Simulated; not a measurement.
# SrGa3: one candidate structure

Where does SrGa3 go from the start given, TiAl3 (D0_22) type (I4/mmm, No. 139)?

Program: an electronic-structure code. Level of theory: DFT PBE, scalar-relativistic, plane waves, PAW. These are calculated values, not measurements.

## (1) The starting structure

It takes space group I4/mmm (No. 139, tetragonal). Conventional cell: a = 4.249 Å, b = 4.249 Å, c = 9.491 Å, α = 90.00°, β = 90.00°, γ = 90.00°. Sr (site symmetry 4/mmm) has 12 Ga at 3.00 to 3.18 Å as nearest neighbours. Around Ga (site symmetry 4/mmm) lie 4 Sr at 3.00 Å and 8 Ga at 3.18 Å. Ga (site symmetry -4m2) has 8 Ga at 3.00 to 3.18 Å and 4 Sr at 3.18 Å as nearest neighbours.

Structure file:

```cif
data_structure
_symmetry_space_group_name_H-M 'I4/mmm'
_symmetry_Int_Tables_number 139
_cell_length_a 4.2489
_cell_length_b 4.2489
_cell_length_c 9.4911
_cell_angle_alpha 90.000
_cell_angle_beta 90.000
_cell_angle_gamma 90.000
_cell_volume 171.34
loop_
_atom_site_label
_atom_site_type_symbol
_atom_site_symmetry_multiplicity
_atom_site_Wyckoff_symbol
_atom_site_fract_x
_atom_site_fract_y
_atom_site_fract_z
_atom_site_occupancy
Sr1 Sr 2 a 0.00000 0.00000 0.00000 1
Ga1 Ga 2 b 0.50000 0.50000 0.00000 1
Ga2 Ga 4 d 0.50000 0.00000 0.25000 1
```

## (2) A first look at the start

The input, input.yaml:

```yaml
crystal:
  lattice:
    - [-2.1244502516, 2.1244502516, 4.7455252373]
    - [2.1244502516, -2.1244502516, 4.7455252373]
    - [2.1244502516, 2.1244502516, -4.7455252373]
  atoms:
    - { symbol: Sr, position: [0.0, 0.0, 0.0] }
    - { symbol: Ga, position: [0.5, 0.5, 0.0] }
    - { symbol: Ga, position: [0.25, 0.75, 0.5] }
    - { symbol: Ga, position: [0.75, 0.25, 0.5] }
basis:
  ecutwfc: 420
kpoints:
  mp_grid: { grid: [6, 6, 6] }
hamiltonian:
  xc: pbe
scf:
  occupations: { method: gaussian, width: 0.1 }
  lower_state_search: "off"
output:
  forces: true
  stress: true
  eigenvalues: true
```

Command:

```bash
> dft run input.yaml --threads 1 --pin off --max-ram 2560MiB --backend cpu --events-out ev --progress --plain --runs-dir out
```

Log, shortened:

```text
Warning: RAYON_NUM_THREADS=1 ignored (pool sized by the plan → 1); use --threads N
[...]
Pseudopotentials: kind: paw
Pseudopotential: Sr, paw, valence charge 10, recommended cutoff 420 eV (normal), Sr.paw
Pseudopotential: Ga, paw, valence charge 13, recommended cutoff 420 eV (normal), Ga.paw
Functional definition: PBE
[...]
Crystal: 4 atoms, lattice volume = 85.672 Å³
Basis set: ecut = 420 eV, 1671 PW (Γ), exchange–correlation on 80×80×80 points (8 copies of the dense FFT grid, shifted against one another)
Bands: 30, of which v1, the nominal top of the filled ones, is band 25 counted from 1 (24 counted from 0)
Symmetry: 16 space group operations
Space group: I4/mmm (ITA 139), of the structure as read, at distance tolerance 4.4e-5 Å
k-points: 30 of 216
[...]
SCF iter   1: F=—  HF=-14893.656677 eV  |F-HF|=—  |Δ(HF+E_count)|=         —  Δρ=1.72e-3  dr2=2.83e-3  ethr=1.77e-3  ⟨swp⟩=7.3  Hψ=4393  notcnv=0
[...]
SCF iter   7: F=-14893.656364 eV  HF=-14893.656364 eV  |F-HF|=6.31e-8  |Δ(HF+E_count)|=   2.47e-8  Δρ=6.79e-6  dr2=3.01e-8  ethr=2.04e-10  ⟨swp⟩=7.9  Hψ=4069  notcnv=0
[...]
SCF converged after 7 iterations
Free energy (F): -14893.656364 eV
[...]
E sigma→0 (E₀):  -14893.645573 eV
Entropy (-TS):   -0.021582 eV (-5.396 meV/atom)
Fermi energy:    9.566392 eV
[...]
--- Forces (eV/Å), atoms counted from 1 ---
  atom   1  Sr    -0.00000000     0.00000000     0.00000000
  atom   2  Ga     0.00000000     0.00000000     0.00000000
  atom   3  Ga     0.00000000    -0.00000000     0.00000000
  atom   4  Ga     0.00000000    -0.00000000     0.00000000
[...]
--- Stress (GPa, compression-positive) ---
        7.831147       0.000000       0.000000
        0.000000       7.831147       0.000000
       -0.000000       0.000000       0.345887
  P = ⅓ Tr σ = 5.3361 GPa (53.361 kbar)
--- Band table (eV; the first three rows and the last of 30) ---
[...]
```

Run time: 4.7 s. Hardware: 1 thread of Arm Neoverse V1, shared host; peak memory 0.38 GiB.

From the probe: pressure 5.3 GPa, largest force 0.00 eV/Å, gap on this mesh none (metal). With stress or forces this large, a rough relaxation on a coarse mesh goes ahead of the careful one.

## (3) Rough relaxation on the coarse mesh

Edit input.yaml of step 2 so:

```diff
@@ -23 +23,6 @@
   eigenvalues: true
+relax:
+  adjacent_minimum: "off"
+  f_tol: 0.04
+  max_steps: 70
+  cell: { stress_tol: 0.4 }
```

Command:

```bash
> dft run input.yaml --threads 1 --pin off --max-ram 2560MiB --backend cpu --events-out ev --progress --plain --runs-dir out
```

Log:

```text
Warning: RAYON_NUM_THREADS=1 ignored (pool sized by the plan → 1); use --threads N
Engine: dft, aarch64-unknown-linux-gnu
[... 4 set-up lines as earlier in the session ...]
  parameter kappa = 0.804
  parameter beta = 0.06672455060314922
  exchange = pbe_x(kappa = kappa, mu = beta*pi^2/3)
  correlation = pbe_c(beta = beta)
Crystal: 4 atoms, lattice volume = 85.672 Å³
Basis set: ecut = 420 eV, 1671 PW (Γ), exchange–correlation on 80×80×80 points (8 copies of the dense FFT grid, shifted against one another)
Bands: 30, of which v1, the nominal top of the filled ones, is band 25 counted from 1 (24 counted from 0)
[... 2 set-up lines as earlier in the session ...]
k-points: 30 of 216
Non-local potential: Sr, projectors of the file, l = 0: 3, l = 1: 2, l = 2: 2
Non-local potential: Ga, projectors of the file, l = 0: 2, l = 1: 2, l = 2: 3, l = 3: 1
PAW form: soft (Blöchl's): semilocal exchange-correlation on the pseudo side does not see the compensation charge
PAW one-centre angular grid: Sr, 110 points (default); XC on 64 Gauss nodes
PAW one-centre angular grid: Ga, 590 points (default); XC on 64 Gauss nodes
Initial density: superposition of atomic densities (neutral atoms: chi_scale 0, normalization atom), corrected by the library's trained network
Initial wavefunctions: pseudopotential atomic-orbital guess
Functional: x = pbe(κ = 0.804, μ = 0.2195149727645171), c = pbe(β = 0.06672455060314922)
SCF iter   1: F=—  HF=-14893.656677 eV  |F-HF|=—  |Δ(HF+E_count)|=         —  Δρ=1.72e-3  dr2=2.83e-3  ethr=1.77e-3  ⟨swp⟩=7.3  Hψ=4393  notcnv=0
preconditioner: auto → Kerker (q_TF=auto, 2.486 Å⁻¹)  [metal: Δε(μ)=0.008 eV  Ē_g=15.120 eV  σ=0.100 eV  W_gap=0.05  n_scr=30 (ndim 8)  ℏωp=27.5 eV  f_vac=0.000  D(μ)=4.28/eV (n_scr^D=36)]
SCF iter   2: F=—  HF=-14893.656678 eV  |F-HF|=—  |Δ(HF+E_count)|=   4.79e-7  Δρ=1.13e-3  dr2=1.72e-3  ethr=5.77e-6  ⟨swp⟩=2.4  Hψ=1741  notcnv=0
SCF iter   3: F=—  HF=-14893.656463 eV  |F-HF|=—  |Δ(HF+E_count)|=   2.15e-4  Δρ=4.25e-4  dr2=1.09e-4  ethr=3.52e-6  ⟨swp⟩=2.1  Hψ=1448  notcnv=0
SCF iter   4: F=—  HF=-14893.656372 eV  |F-HF|=—  |Δ(HF+E_count)|=   9.18e-5  Δρ=1.83e-4  dr2=2.20e-5  ethr=2.22e-7  ⟨swp⟩=2.0  Hψ=1548  notcnv=0
SCF iter   5: F=—  HF=-14893.656364 eV  |F-HF|=—  |Δ(HF+E_count)|=   7.28e-6  Δρ=9.28e-5  dr2=7.73e-6  ethr=4.49e-8  ⟨swp⟩=2.0  Hψ=1376  notcnv=0
SCF iter   6: F=—  HF=-14893.656364 eV  |F-HF|=—  |Δ(HF+E_count)|=   2.01e-7  Δρ=1.52e-5  dr2=2.62e-7  ethr=1.58e-8  ⟨swp⟩=2.3  Hψ=1199  notcnv=0
SCF iter   7: F=-14893.656364 eV  HF=-14893.656364 eV  |F-HF|=6.31e-8  |Δ(HF+E_count)|=   2.47e-8  Δρ=6.79e-6  dr2=3.01e-8  ethr=2.04e-10  ⟨swp⟩=7.9  Hψ=4069  notcnv=0
SCF 1 converged in 7 iterations: F = -14893.656364 eV  dr2 = 3.01e-8
relax step   1: F+E_penalty+E_count = -14893.65636440 eV  Δ(F+E_penalty+E_count) = +0.000e0 eV  max|allowed force component| = 2.299e-17 eV/Å  Δτ_max = 0.0000 Å  P = +5.336 GPa  Ω = 85.672 Å³  (7 SCF iters, dr2 threshold 1.00e-7 eV, accepted)
Crystal: 4 atoms, lattice volume = 93.383 Å³
Basis set: ecut = 420 eV, 1847 PW (Γ), exchange–correlation on 80×80×80 points (8 copies of the dense FFT grid, shifted against one another)
Initial density: handed on by an earlier stage of this run
Initial wavefunctions: those handed on with the density
iter 1 solved again at ethr=1.16e-4 eV; its pass at ethr=3.10e-3 eV (dr2=5.68e-2 eV) is discarded
SCF iter   1: F=—  HF=-14893.937276 eV  |F-HF|=—  |Δ(HF+E_count)|=         —  Δρ=4.73e-3  dr2=5.77e-2  ethr=1.16e-4  ⟨swp⟩=1.8  Hψ=6120  notcnv=0
preconditioner: auto → Kerker (q_TF=auto, 2.450 Å⁻¹)  [metal: Δε(μ)=0.033 eV  Ē_g=15.050 eV  σ=0.100 eV  W_gap=0.18  n_scr=22 (ndim 8)  ℏωp=26.3 eV  f_vac=0.000  D(μ)=2.94/eV (n_scr^D=14)]
SCF iter   2: F=—  HF=-14893.925498 eV  |F-HF|=—  |Δ(HF+E_count)|=   1.18e-2  Δρ=3.00e-3  dr2=2.50e-2  ethr=1.16e-4  ⟨swp⟩=1.7  Hψ=1216  notcnv=0
SCF iter   3: F=—  HF=-14893.918726 eV  |F-HF|=—  |Δ(HF+E_count)|=   6.77e-3  Δρ=1.59e-3  dr2=3.90e-3  ethr=5.09e-5  ⟨swp⟩=2.0  Hψ=1519  notcnv=0
SCF iter   4: F=—  HF=-14893.916258 eV  |F-HF|=—  |Δ(HF+E_count)|=   2.47e-3  Δρ=4.66e-4  dr2=2.79e-4  ethr=7.97e-6  ⟨swp⟩=2.0  Hψ=1524  notcnv=0
SCF iter   5: F=—  HF=-14893.916230 eV  |F-HF|=—  |Δ(HF+E_count)|=   2.76e-5  Δρ=1.10e-4  dr2=1.44e-5  ethr=5.69e-7  ⟨swp⟩=2.0  Hψ=1611  notcnv=0
SCF iter   6: F=—  HF=-14893.916228 eV  |F-HF|=—  |Δ(HF+E_count)|=   2.05e-6  Δρ=3.07e-5  dr2=7.91e-7  ethr=2.95e-8  ⟨swp⟩=2.1  Hψ=1648  notcnv=0
SCF iter   7: F=-14893.916228 eV  HF=-14893.916228 eV  |F-HF|=2.56e-7  |Δ(HF+E_count)|=   4.18e-7  Δρ=1.41e-5  dr2=1.38e-7  ethr=8.16e-10  ⟨swp⟩=9.0  Hψ=5019  notcnv=0
SCF 2 converged in 7 iterations: F = -14893.916228 eV  dr2 = 1.38e-7
relax step   2: F+E_penalty+E_count = -14893.91622805 eV  Δ(F+E_penalty+E_count) = -2.599e-1 eV  max|allowed force component| = 5.204e-18 eV/Å  Δτ_max = 0.0000 Å  P = +0.902 GPa  Ω = 93.383 Å³  energy of the carried Pulay correction = -1.334e-3 eV  (7 SCF iters, dr2 threshold 4.00e-7 eV, accepted)
Crystal: 4 atoms, lattice volume = 95.197 Å³
iter 1 solved again at ethr=1.25e-5 eV; its pass at ethr=3.10e-3 eV (dr2=6.14e-3 eV) is discarded
SCF iter   1: F=—  HF=-14893.994357 eV  |F-HF|=—  |Δ(HF+E_count)|=         —  Δρ=2.16e-3  dr2=6.62e-3  ethr=1.25e-5  ⟨swp⟩=3.1  Hψ=6923  notcnv=0
preconditioner: auto → Kerker (q_TF=auto, 2.442 Å⁻¹)  [metal: Δε(μ)=0.053 eV  Ē_g=14.898 eV  σ=0.100 eV  W_gap=0.29  n_scr=22 (ndim 8)  ℏωp=26.1 eV  f_vac=0.000  D(μ)=3.04/eV (n_scr^D=22)]
SCF iter   2: F=—  HF=-14893.993440 eV  |F-HF|=—  |Δ(HF+E_count)|=   9.16e-4  Δρ=1.33e-3  dr2=2.90e-3  ethr=1.25e-5  ⟨swp⟩=1.2  Hψ=906  notcnv=0
SCF iter   3: F=—  HF=-14893.992946 eV  |F-HF|=—  |Δ(HF+E_count)|=   4.94e-4  Δρ=4.90e-4  dr2=2.38e-4  ethr=5.91e-6  ⟨swp⟩=2.0  Hψ=1517  notcnv=0
SCF iter   4: F=—  HF=-14893.992725 eV  |F-HF|=—  |Δ(HF+E_count)|=   2.21e-4  Δρ=2.15e-4  dr2=4.37e-5  ethr=4.85e-7  ⟨swp⟩=3.0  Hψ=2167  notcnv=0
SCF iter   5: F=—  HF=-14893.992722 eV  |F-HF|=—  |Δ(HF+E_count)|=   2.84e-6  Δρ=8.63e-5  dr2=1.08e-5  ethr=8.93e-8  ⟨swp⟩=2.0  Hψ=1634  notcnv=0
SCF iter   6: F=—  HF=-14893.992717 eV  |F-HF|=—  |Δ(HF+E_count)|=   4.74e-6  Δρ=2.74e-5  dr2=8.17e-7  ethr=2.20e-8  ⟨swp⟩=2.0  Hψ=1517  notcnv=0
SCF iter   7: F=-14893.992717 eV  HF=-14893.992717 eV  |F-HF|=5.25e-8  |Δ(HF+E_count)|=   1.73e-7  Δρ=7.39e-6  dr2=5.17e-8  ethr=8.16e-10  ⟨swp⟩=9.3  Hψ=5723  notcnv=0
SCF 3 converged in 7 iterations: F = -14893.992717 eV  dr2 = 5.17e-8
relax step   3: F+E_penalty+E_count = -14893.99271729 eV  Δ(F+E_penalty+E_count) = -7.649e-2 eV  max|allowed force component| = 2.776e-17 eV/Å  Δτ_max = 0.0000 Å  P = -0.211 GPa  Ω = 95.197 Å³  energy of the carried Pulay correction = -1.639e-3 eV  (7 SCF iters, dr2 threshold 4.00e-7 eV, accepted)
Crystal: 4 atoms, lattice volume = 94.654 Å³
Basis set: ecut = 420 eV, 1863 PW (Γ), exchange–correlation on 80×80×80 points (8 copies of the dense FFT grid, shifted against one another)
iter 1 solved again at ethr=4.90e-6 eV; its pass at ethr=3.10e-3 eV (dr2=2.40e-3 eV) is discarded
SCF iter   1: F=—  HF=-14894.008118 eV  |F-HF|=—  |Δ(HF+E_count)|=         —  Δρ=1.24e-3  dr2=2.05e-3  ethr=4.90e-6  ⟨swp⟩=4.1  Hψ=7301  notcnv=0
preconditioner: auto → Kerker (q_TF=auto, 2.445 Å⁻¹)  [metal: Δε(μ)=0.009 eV  Ē_g=14.874 eV  σ=0.100 eV  W_gap=0.05  n_scr=22 (ndim 8)  ℏωp=26.2 eV  f_vac=0.000  D(μ)=3.15/eV (n_scr^D=22)]
SCF iter   2: F=—  HF=-14894.007828 eV  |F-HF|=—  |Δ(HF+E_count)|=   2.90e-4  Δρ=7.60e-4  dr2=8.78e-4  ethr=4.18e-6  ⟨swp⟩=1.0  Hψ=902  notcnv=0
SCF iter   3: F=—  HF=-14894.007670 eV  |F-HF|=—  |Δ(HF+E_count)|=   1.58e-4  Δρ=1.80e-4  dr2=2.29e-5  ethr=1.79e-6  ⟨swp⟩=2.0  Hψ=1219  notcnv=0
SCF iter   4: F=—  HF=-14894.007657 eV  |F-HF|=—  |Δ(HF+E_count)|=   1.36e-5  Δρ=1.07e-4  dr2=8.48e-6  ethr=4.66e-8  ⟨swp⟩=3.0  Hψ=1906  notcnv=0
SCF iter   5: F=—  HF=-14894.007655 eV  |F-HF|=—  |Δ(HF+E_count)|=   1.32e-6  Δρ=2.72e-5  dr2=1.69e-6  ethr=1.73e-8  ⟨swp⟩=2.0  Hψ=1521  notcnv=0
SCF iter   6: F=-14894.007655 eV  HF=-14894.007655 eV  |F-HF|=3.59e-7  |Δ(HF+E_count)|=   2.73e-7  Δρ=1.40e-5  dr2=2.89e-7  ethr=8.16e-10  ⟨swp⟩=9.0  Hψ=5746  notcnv=0
SCF 4 converged in 6 iterations: F = -14894.007655 eV  dr2 = 2.89e-7
relax step   4: F+E_penalty+E_count = -14894.00765469 eV  Δ(F+E_penalty+E_count) = -1.494e-2 eV  max|allowed force component| = 2.055e-18 eV/Å  Δτ_max = 0.0000 Å  P = -0.113 GPa  Ω = 94.654 Å³  energy of the carried Pulay correction = -1.558e-3 eV  (6 SCF iters, dr2 threshold 4.00e-7 eV, accepted)
Initial wavefunctions: pseudopotential atomic-orbital guess (no wavefunctions were taken with the density)
iter 1 solved again at ethr=8.88e-7 eV; its pass at ethr=3.10e-3 eV (dr2=4.35e-4 eV) is discarded
SCF iter   1: F=—  HF=-14893.995837 eV  |F-HF|=—  |Δ(HF+E_count)|=         —  Δρ=1.71e-3  dr2=6.95e-5  ethr=8.88e-7  ⟨swp⟩=3.0  Hψ=6939  notcnv=0
preconditioner: auto → Kerker (q_TF=auto, 2.445 Å⁻¹)  [metal: Δε(μ)=0.012 eV  Ē_g=14.880 eV  σ=0.100 eV  W_gap=0.07  n_scr=22 (ndim 8)  ℏωp=26.2 eV  f_vac=0.000  D(μ)=3.09/eV (n_scr^D=22)]
SCF iter   2: F=—  HF=-14894.007541 eV  |F-HF|=—  |Δ(HF+E_count)|=   1.17e-2  Δρ=8.74e-4  dr2=2.08e-5  ethr=1.42e-7  ⟨swp⟩=2.0  Hψ=1526  notcnv=0
SCF iter   3: F=—  HF=-14894.011265 eV  |F-HF|=—  |Δ(HF+E_count)|=   3.72e-3  Δρ=2.01e-4  dr2=1.23e-6  ethr=4.25e-8  ⟨swp⟩=2.0  Hψ=1519  notcnv=0
SCF iter   4: F=—  HF=-14894.011463 eV  |F-HF|=—  |Δ(HF+E_count)|=   1.99e-4  Δρ=1.18e-5  dr2=2.07e-7  ethr=2.51e-9  ⟨swp⟩=2.0  Hψ=1518  notcnv=0
SCF iter   5: F=—  HF=-14894.011463 eV  |F-HF|=—  |Δ(HF+E_count)|=   1.58e-8  Δρ=5.03e-6  dr2=4.60e-8  ethr=4.23e-10  ⟨swp⟩=2.3  Hψ=1513  notcnv=0
SCF iter   6: F=—  HF=-14894.011463 eV  |F-HF|=—  |Δ(HF+E_count)|=   7.78e-9  Δρ=2.96e-6  dr2=1.25e-8  ethr=9.39e-11  ⟨swp⟩=2.0  Hψ=1518  notcnv=0
SCF iter   7: F=-14894.011463 eV  HF=-14894.011463 eV  |F-HF|=1.81e-9  |Δ(HF+E_count)|=   5.46e-9  Δρ=1.25e-6  dr2=2.42e-9  ethr=5.22e-12  ⟨swp⟩=3.0  Hψ=3975  notcnv=0
SCF 5 converged in 7 iterations: F = -14894.011463 eV  dr2 = 2.42e-9
relax step   5: F+E_penalty+E_count = -14894.01146332 eV  Δ(F+E_penalty+E_count) = -3.809e-3 eV  max|allowed force component| = 2.753e-18 eV/Å  Δτ_max = 0.0000 Å  P = -0.024 GPa  Ω = 94.654 Å³  stress off target by 2.93e-1 GPa  SCF on the basis re-selected at this cell (its energy is not comparable with the rows above)  (7 SCF iters)
basis re-selected at this cell: Δ(F+E_penalty+E_count) = -3.809e-3 eV, ΔP = +0.089 GPa vs the last step (what re-selecting the basis moved, of the pressure what is left beyond the Pulay correction that the steps carried, after the strain that the cell walked since its last selection, with what the two solves' SCF thresholds leave and, on support functions, any second-order correction that the steps lacked; it is no measure of the basis error at this ecutwfc). This SCF's stress stands 2.93e-1 GPa from its target on what of the cell is left free (relax.cell.stress_tol is 4.00e-1 GPa) and its largest allowed force component is 2.75e-18 eV/Å (relax.f_tol is 4.00e-2 eV/Å): within both
SCF converged after 7 iterations
Free energy (F): -14894.011463 eV
Harris-Foulkes:  -14894.011463 eV  (|F-HF|=1.81e-9)
Internal energy: -14893.995966 eV  (E = F + TS)
E sigma→0 (E₀):  -14894.003714 eV
Entropy (-TS):   -0.015498 eV (-3.874 meV/atom)
Fermi energy:    8.597216 eV
--- Per-component energies (eV) ---
  E_band       = -231.673198
  E_kinetic    = 589.175939
  E_local      = -6396.790841  (includes V_loc(G=0)·N_el)
  E_nonlocal   = 1466.477359
  E_hartree    = 2849.913039
  E_xc         = -381.213949
  E_vxc        = -336.010624  (∫ρ·V_xc dr)
  E_paw        = -8649.341137  (= ΣΔE_a)
  E_vpaw       = -1254.351871  (= ΣTr[D̂ρ^β])
  E_aug_tail   = -0.000379  (compensation charges beyond the density's cutoff)
  E_ewald      = -4372.215995
  E_smearing   = -0.015498  (= −TS)
  E_closure    = 0.000000  (closes the sum)
  Σ components = -14894.011463   (vs F -14894.011463, Δ=0.00e0)
--- Forces (eV/Å), atoms counted from 1 ---
  atom   1  Sr    -0.00000000     0.00000000    -0.00000000
  atom   2  Ga     0.00000000     0.00000000     0.00000000
  atom   3  Ga     0.00000000    -0.00000000     0.00000000
  atom   4  Ga     0.00000000    -0.00000000     0.00000000
  max |Σ_I F_I| component: 7.83e-18 eV/Å
--- Stress (GPa, compression-positive) ---
        0.110980      -0.000000       0.000000
       -0.000000       0.110980       0.000000
        0.000000      -0.000000      -0.292903
  P = ⅓ Tr σ = -0.0236 GPa (-0.236 kbar)
--- Band table (eV; the first three rows and the last of 30) ---
  k-point 0: bands = ["-26.4686", "-8.6584", "-8.5647", "-8.5647", "-6.2035", "-6.1747", "-6.1465", "-6.1313", "-6.1313", "-6.1304", "-6.1304", "-6.0926", "-6.0890", "-6.0349", "-5.9502", "-5.9466", "-5.9388", "-5.9388", "-5.9381", "-0.2926", "5.8023", "5.8615", "7.6090", "7.6090", "7.7523", "8.1261", "9.9840", "9.9840", "12.1428", "12.1527"]
  k-point 1: bands = ["-26.4674", "-8.6592", "-8.5936", "-8.5775", "-6.1878", "-6.1596", "-6.1457", "-6.1363", "-6.1313", "-6.1304", "-6.1269", "-6.1016", "-6.0955", "-6.0572", "-5.9504", "-5.9405", "-5.9398", "-5.9366", "-5.9309", "0.1344", "4.6255", "5.6455", "6.6942", "7.5743", "8.6090", "8.8629", "9.5368", "11.2202", "11.8466", "12.1639"]
  k-point 2: bands = ["-26.4652", "-8.6605", "-8.6312", "-8.6026", "-6.1739", "-6.1611", "-6.1407", "-6.1395", "-6.1311", "-6.1282", "-6.1169", "-6.1085", "-6.1010", "-6.0826", "-5.9532", "-5.9450", "-5.9420", "-5.9381", "-5.9204", "1.2844", "3.5741", "4.4002", "6.2271", "7.0936", "8.1956", "9.2694", "10.3385", "12.5785", "12.6906", "13.0795"]
  k-point 29: bands = ["-26.4677", "-8.7018", "-8.5616", "-8.5616", "-6.1970", "-6.1868", "-6.1868", "-6.1845", "-6.1528", "-6.1234", "-6.1080", "-6.1080", "-6.0849", "-6.0350", "-5.9521", "-5.9491", "-5.9241", "-5.9205", "-5.9205", "1.4340", "2.0784", "4.8436", "7.4191", "7.4191", "9.5759", "11.7192", "11.7192", "12.3522", "12.5751", "13.1235"]
--- Relaxed structure (4 steps of the walk, 4 accepted, 1 SCFs on fresh bases) ---
  F+E_penalty+E_count = -14894.01146332 eV   max|allowed force component| = 2.753e-18 eV/Å   (the final SCF, on the basis selected at the relaxed cell)
  cell:  # Å, volume = 94.6540 Å³
    - [-2.3236321398502313, 2.3236321398502313, 4.382727247366593]
    - [2.3236321398502313, -2.3236321398502313, 4.382727247366593]
    - [2.3236321398502313, 2.3236321398502313, -4.382727247366593]
  atoms:
    - { symbol: Sr, position: [-6.637744643277694e-36, -1.3943381458413665e-34, -1.3846203559166894e-34] }
    - { symbol: Ga, position: [0.5, 0.5, -3.013065154174724e-35] }
    - { symbol: Ga, position: [0.25, 0.75, 0.5] }
    - { symbol: Ga, position: [0.75, 0.25, 0.5] }
```

It took 29 s on 1 thread of Arm Neoverse V1, shared host; peak memory 0.4 GiB.

Step by step:

| step | energy from step 1 (eV/cell) | largest force component (eV/Å) | pressure (GPa) | volume (Å³) |
| --- | --- | --- | --- | --- |
| 1 | 0.0000 | 0.0000 | 5.34 | 85.67 |
| 2 | -0.2599 | 0.0000 | 0.90 | 93.38 |
| 3 | -0.3364 | 0.0000 | -0.21 | 95.20 |
| 4 | -0.3513 | 0.0000 | -0.11 | 94.65 |
| 5 | -0.3551 | 0.0000 | -0.02 | 94.65 |

Step 1 is the start. Step 5 repeats the geometry before it on a plane-wave basis chosen anew for that cell, so its energy need not be comparable with the rows above.

Lengths and angles in the start's conventional setting:

|  | before | after | change |
| --- | --- | --- | --- |
| a (Å) | 4.249 | 4.647 | +9.4 % |
| b (Å) | 4.249 | 4.647 | +9.4 % |
| c (Å) | 9.491 | 8.765 | -7.6 % |
| volume (Å³/atom) | 21.42 | 23.66 | +10.5 % |
| shortest distance (Å) | 3.004 | 3.194 | +6.3 % |
| space group (0.01 Å) | I4/mmm | I4/mmm | same |

Forces and stress were held to the start's 16 operations: a distortion of lower symmetry was not tested.

(Continued in part 2 of 2.)
